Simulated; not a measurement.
# A two-dimensional sheet of BP of the honeycomb type: a line through an energy map

Program: an electronic-structure code. Level of theory: DFT LDA, scalar-relativistic, plane waves, PAW. These are calculated values, not measurements.

### Step 1. Starting point

The structure is trigonal, space group P3m1 (No. 156). Conventional cell: a = 3.186 Å, b = 3.186 Å, c = 28.000 Å, α = 90.00°, β = 90.00°, γ = 120.00°. B (site symmetry 3m) is surrounded by 3 P at 1.84 Å. Around P (site symmetry 3m) lie 3 B at 1.84 Å.

Coordinates:

```cif
data_structure
_symmetry_space_group_name_H-M 'P 1'
_symmetry_Int_Tables_number 1
_cell_length_a 3.1860
_cell_length_b 3.1860
_cell_length_c 28.0000
_cell_angle_alpha 90.000
_cell_angle_beta 90.000
_cell_angle_gamma 120.000
_cell_volume 246.14
loop_
_atom_site_label
_atom_site_type_symbol
_atom_site_fract_x
_atom_site_fract_y
_atom_site_fract_z
_atom_site_occupancy
B1 B 0.33333 0.66667 0.50255 1
P1 P 0.66667 0.33333 0.49745 1
```


### Step 2. Plan of the line

Atoms count from 1 in the order of the input.

The lattice constant and the buckling of a sheet are varied, nothing relaxed.

First coordinate, lattice constant a of the sheet (both vectors scaled alike): 8 values from 2.941 to 3.370 Å. Second coordinate, buckling: height of B1 above P2: 8 values from 0.000 to 1.000 Å.

Nothing else is relaxed. Points are written as (first, second).

### Step 3. Point (3.186 Å, 0.143 Å)

The sheet is isolated along c: the input cuts the Coulomb interaction between periodic copies.

Contents of input.yaml:

```yaml
crystal:
  lattice:
    - [3.186, 0.0, 0.0]
    - [-1.593, 2.7591569364, 0.0]
    - [0.0, 0.0, 28.0]
  atoms:
    - { symbol: B, position: [0.3333333333, 0.6666666667, 0.5025535714] }
    - { symbol: P, position: [0.6666666667, 0.3333333333, 0.4974464286] }
  periodic: [true, true, false]
basis:
  ecutwfc: 420
kpoints:
  mp_grid: { grid: [12, 12, 1] }
hamiltonian:
  xc: lda
scf:
  occupations: { method: gaussian, width: 0.02 }
output:
  forces: true
  stress: true
  eigenvalues: true
```

Launch:

```console
dft run input.yaml --threads 1 --pin off --max-ram 3072MiB --backend cpu --events-out ev --progress --plain --runs-dir out
```

**Question.** How long does this run take on 1 thread of Intel Xeon Platinum 8375C at 2.90GHz (Ice Lake), shared host, and how much memory does it need?

About 4.1 s, with a peak of 0.41 GiB.
